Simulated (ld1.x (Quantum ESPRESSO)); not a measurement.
# An ultrasoft potential for Pa: one input and its neighbour, part 2 of 2

Aim: run the settings below and read what the generator makes of them, then set beside them a closely related input and test what it gives.

ld1.x (Quantum ESPRESSO) 7.5. Step numbers count through all parts.

**5. Configuration tests**

File Pa.test.in:

```
 &input
   title='Pa', zed=91., rel=1, dft='PBESOL', iswitch=2,
   config='[Rn] 5f2 6d1 7s2 7p0'
 /
 &test
   file_pseudo='Pa.UPF', nconf=8,
   configts(1)='5f2 6s2 6p6 6d1 7s2 7p0',
   configts(2)='5f2 6s2 6p6 6d1 7s1 7p0',
   configts(3)='5f2 6s2 6p6 6d1 7s0 7p0',
   configts(4)='5f2 6s2 6p6 6d0 7s0 7p0',
   configts(5)='5f2 6s2 6p6 6d1 7s0 7p2',
   configts(6)='5f2 6s2 6p6 6d2 7s1 7p0',
   configts(7)='5f2 6s2 6p6 6d1.5 7s1.5 7p0',
   configts(8)='5f1 6s2 6p6 6d0 7s0 7p0'
 /
```

Launch:

```sh
ld1.x < Pa.test.in > Pa.test.out
```

Pa.test.out, the pseudopotential blocks, each with the warnings that came before it:

```text
     ---------------------- Testing the pseudopotential ----------------------

     Pa
     scalar relativistic calculation

     atomic number is 91.00   valence charge is 13.00
     dft =PBESOL   lsd =0 sic =0 latt =0  beta=0.20 tr2=1.0E-14
     mesh =1291 r(mesh) = 100.90107 xmin = -7.00 dx = 0.01250

     n l     nl             e AE (Ry)        e PS (Ry)    De AE-PS (Ry)
     4 3     5F   1( 2.00)       -0.17435       -0.17405       -0.00030
     1 0     6S   1( 2.00)       -3.36116       -3.36098       -0.00018
     2 1     6P   1( 6.00)       -1.64752       -1.64740       -0.00011
     3 2     6D   1( 1.00)       -0.17537       -0.17532       -0.00005
     2 0     7S   1( 2.00)       -0.30823       -0.30823       -0.00000
     3 1     7P   1( 0.00)       -0.08391       -0.08391        0.00000

     eps = 3.7E-15  iter = 13

     Etot =  -54398.430886 Ry,  -27199.215443 Ha, -740128.357013 eV
     Etotps =  -160.055025 Ry,     -80.027513 Ha,   -2177.659559 eV

     Ekin =      25.412390 Ry,      12.706195 Ha,     345.753182 eV
     Encl =    -187.838844 Ry,     -93.919422 Ha,   -2555.677670 eV
     Ehrt =      71.456699 Ry,      35.728350 Ha,     972.217923 eV
     Ecxc =     -88.102296 Ry,     -44.051148 Ha,   -1198.692808 eV
     (Ecc =     -73.128611 Ry,     -36.564306 Ha,    -994.965444 eV)
     Epseu=      19.017026 Ry,       9.508513 Ha,     258.739814 eV

     ---------------------- End of pseudopotential test ----------------------

     ---------------------- Testing the pseudopotential ----------------------

     Pa
     [...]
     n l     nl             e AE (Ry)        e PS (Ry)    De AE-PS (Ry)
     4 3     5F   1( 2.00)       -0.60999       -0.60293       -0.00706  !
     1 0     6S   1( 2.00)       -3.80079       -3.79822       -0.00256
     2 1     6P   1( 6.00)       -2.08670       -2.08495       -0.00174
     3 2     6D   1( 1.00)       -0.57653       -0.57460       -0.00193
     2 0     7S   1( 1.00)       -0.67310       -0.67317        0.00007
     3 1     7P   1( 0.00)       -0.38654       -0.38765        0.00110

     eps = 3.7E-15  iter = 26

     Etot =  -54397.943764 Ry,  -27198.971882 Ha, -740121.729377 eV
     Etotps =  -159.567555 Ry,     -79.783778 Ha,   -2171.027192 eV
     dEtot_ae =       0.487122 Ry
     dEtot_ps =       0.487470 Ry,   Delta E=      -0.000348 Ry

     [...]
     ---------------------- End of pseudopotential test ----------------------

     ---------------------- Testing the pseudopotential ----------------------

     Pa
     [...]
     n l     nl             e AE (Ry)        e PS (Ry)    De AE-PS (Ry)
     4 3     5F   1( 2.00)       -1.10992       -1.13196        0.02204  !
     1 0     6S   1( 2.00)       -4.30710       -4.33228        0.02519  !
     2 1     6P   1( 6.00)       -2.58885       -2.60552        0.01667  !
     3 2     6D   1( 1.00)       -1.02719       -1.03201        0.00483
     2 0     7S   1( 0.00)       -1.06861       -1.07150        0.00290
     3 1     7P   1( 0.00)       -0.72292       -0.73232        0.00941  !

     eps = 5.7E-15  iter = 37

     Etot =  -54397.075602 Ry,  -27198.537801 Ha, -740109.917429 eV
     Etotps =  -158.698204 Ry,     -79.349102 Ha,   -2159.199065 eV
     dEtot_ae =       1.355284 Ry
     dEtot_ps =       1.356821 Ry,   Delta E=      -0.001537 Ry

     [...]
     ---------------------- End of pseudopotential test ----------------------

     BEWARE! Errors in PS-KS equations
     Warning: n=1, l=0 expected 0 nodes, found 2
     Warning: n=2, l=0 expected 1 nodes, found 3
     Warning: n=2, l=1 expected 0 nodes, found 1
     ---------------------- Testing the pseudopotential ----------------------

     Pa
     [...]
     n l     nl             e AE (Ry)        e PS (Ry)    De AE-PS (Ry)
     4 3     5F   1( 2.00)       -1.78626       -1.98914        0.20288  !
     1 0     6S   1( 2.00)       -4.99590       -5.17264        0.17674  !
     2 1     6P   1( 6.00)       -3.25599       -3.26169        0.00570  !
     3 2     6D   1( 0.00)       -1.60753       -1.60753        0.00000
     2 0     7S   1( 0.00)       -1.56387       -1.56387        0.00000
     3 1     7P   1( 0.00)       -1.14330       -1.14330        0.00000

     eps = 1.2E-17  iter = 20

     Etot =  -54395.763441 Ry,  -27197.881721 Ha, -740092.064573 eV
     Etotps =  -107.022322 Ry,     -53.511161 Ha,   -1456.112875 eV
     dEtot_ae =       2.667445 Ry
     dEtot_ps =      53.032703 Ry,   Delta E=     -50.365258 Ry

     [...]
     ---------------------- End of pseudopotential test ----------------------

     ---------------------- Testing the pseudopotential ----------------------

     Pa
     [...]
     n l     nl             e AE (Ry)        e PS (Ry)    De AE-PS (Ry)
     4 3     5F   1( 2.00)       -0.36028       -0.36768        0.00740  !
     1 0     6S   1( 2.00)       -3.55426       -3.56388        0.00962  !
     2 1     6P   1( 6.00)       -1.83735       -1.84143        0.00408
     3 2     6D   1( 1.00)       -0.31759       -0.31502       -0.00257
     2 0     7S   1( 0.00)       -0.41779       -0.41611       -0.00168
     3 1     7P   1( 2.00)       -0.17010       -0.16916       -0.00094

     eps = 9.1E-15  iter = 23

     Etot =  -54397.958816 Ry,  -27198.979408 Ha, -740121.934169 eV
     Etotps =  -159.583074 Ry,     -79.791537 Ha,   -2171.238328 eV
     dEtot_ae =       0.472070 Ry
     dEtot_ps =       0.471952 Ry,   Delta E=       0.000119 Ry

     [...]
     ---------------------- End of pseudopotential test ----------------------
```

4 tests gave no usable energy difference (5f2 6s2 6p6 6d0 7s0 7p0; 5f2 6s2 6p6 6d2 7s1 7p0; 5f2 6s2 6p6 6d1.5 7s1.5 7p0; 5f1 6s2 6p6 6d0 7s0 7p0); the test run stopped with "negative rho".

Energies count from the reference configuration 5f2 6s2 6p6 6d1 7s2 7p0; the error is all-electron less pseudo.

```csv
valence configuration,charge,ΔE all-electron (eV),error AE − PS (meV)
5f2 6s2 6p6 6d1 7s1 7p0,+1,6.628,-4.7
5f2 6s2 6p6 6d1 7s0 7p0,+2,18.440,-21
5f2 6s2 6p6 6d1 7s0 7p2,0,6.423,+1.6
```

**6. Does it scatter like the atom?**

Taken from the files of the generation run. The phase is arctan(r·u′/u) with u = r·R, unwrapped, with energies in Ry. A pole is an energy at which the radial function vanishes at the test radius. The pseudo phase is shifted by a multiple of π to meet the all-electron one at the reference energy. Levels narrower than the energy grid can be missing from the poles. Left out: p, d, where the overlap operator is not positive , so their phases aren't trusted. The last column is the largest difference on the grid between −1 and +1 Ry.

| channel | radius (bohr) | reference (Ry) | poles AE | poles PS | window around the reference with phases within 0.05 rad (Ry) | largest difference near zero (rad) |
| --- | --- | --- | --- | --- | --- | --- |
| s | 4.57 | -0.31 | 0.17, 3.07 | 0.16, 0.35, 3.11 | below 0.3 | 3.136 |
| f | 4.57 | -0.17 | -0.16, 1.55, 4.19 | -0.16, 1.55, 4.19 | the whole range | 0.004 |

Phases (rad) along the scan:

| E (Ry) | s AE | s PS | f AE | f PS |
| --- | --- | --- | --- | --- |
| -5.00 | 1.468 | 1.468 | 1.475 | 1.475 |
| -4.48 | 1.462 | 1.462 | 1.470 | 1.470 |
| -3.96 | 1.454 | 1.454 | 1.464 | 1.464 |
| -3.44 | 1.443 | 1.443 | 1.456 | 1.456 |
| -2.92 | 1.432 | 1.432 | 1.448 | 1.448 |
| -2.40 | 1.414 | 1.414 | 1.436 | 1.436 |
| -1.88 | 1.386 | 1.386 | 1.420 | 1.420 |
| -1.36 | 1.335 | 1.335 | 1.397 | 1.397 |
| -0.84 | 1.189 | 1.189 | 1.359 | 1.359 |
| -0.32 | -0.786 | -0.786 | 1.249 | 1.249 |
| 0.20 | -1.585 | -1.587 | -1.988 | -1.988 |
| 0.72 | -1.756 | -4.892 | -3.643 | -3.639 |
| 1.24 | -2.219 | -5.323 | -4.601 | -4.600 |
| 1.76 | -4.314 | -7.429 | -4.769 | -4.768 |
| 2.28 | -4.597 | -7.732 | -4.957 | -4.955 |
| 2.80 | -4.683 | -7.820 | -6.912 | -6.895 |
| 3.32 | -4.737 | -7.874 | -7.703 | -7.702 |
| 3.84 | -4.791 | -7.925 | -7.813 | -7.812 |
| 4.36 | -4.882 | -8.005 | -7.871 | -7.871 |
| 4.88 | -5.302 | -8.301 | -7.929 | -7.929 |

**7. Plane-wave convergence, by spherical Bessel functions**

This step uses the generator's waves and projectors in a separate script. Basis: spherical Bessel functions vanishing at 20 bohr, q² up to the cutoff; potential fixed at the reference.

No cutoffs are read. The overlap operator is not positive in p, d (lowest eigenvalue -0.326), so the test is not defined there. The ghost test is not conclusive.

**8. What came out**

What follows sums up all 2 parts.

```
                                                quantity                                                       value
                                             first input  failed: compute_q_3bess: problem with the q_i coefficients
                                            second input                                                   generated
                                                 cutoffs                                              not determined
                                            bound ghosts                                              not determined
                            largest test error (AE − PS)     -21 meV, for 5f2 6s2 6p6 6d1 7s0 7p0 (4 tests unsolved)
largest phase difference near zero energy, channels read                                                   3.136 rad
         lowest eigenvalue of the overlap (Bessel basis)                                                  -0.326 (p)
               density cutoff estimated by the generator                                                      309 Ry
```

So this one change separates a failed generation from a finished one. The overlap operator is not positive definite in p, d, so a plane-wave run would break down once the basis is large enough. The worst unpolarised test, 5f2 6s2 6p6 6d1 7s0 7p0, is off by 21 meV on 18.4 eV; by total energies transferability rates as good where solved. The test run broke off, so later configurations gave nothing; the verdict rests on few tests. No cutoffs are read. Ghosts could not be judged. Of the channels read, s scatters worst near zero energy, by up to 3.14 rad. A step near π is an extra or missing state, not a misfit of shape.

Cost: of two timed runs behind this (1 unconverged or failed), the shorter lasted 0.7 s of wall time and the longer 4.3 s, on one thread (processor not recorded).
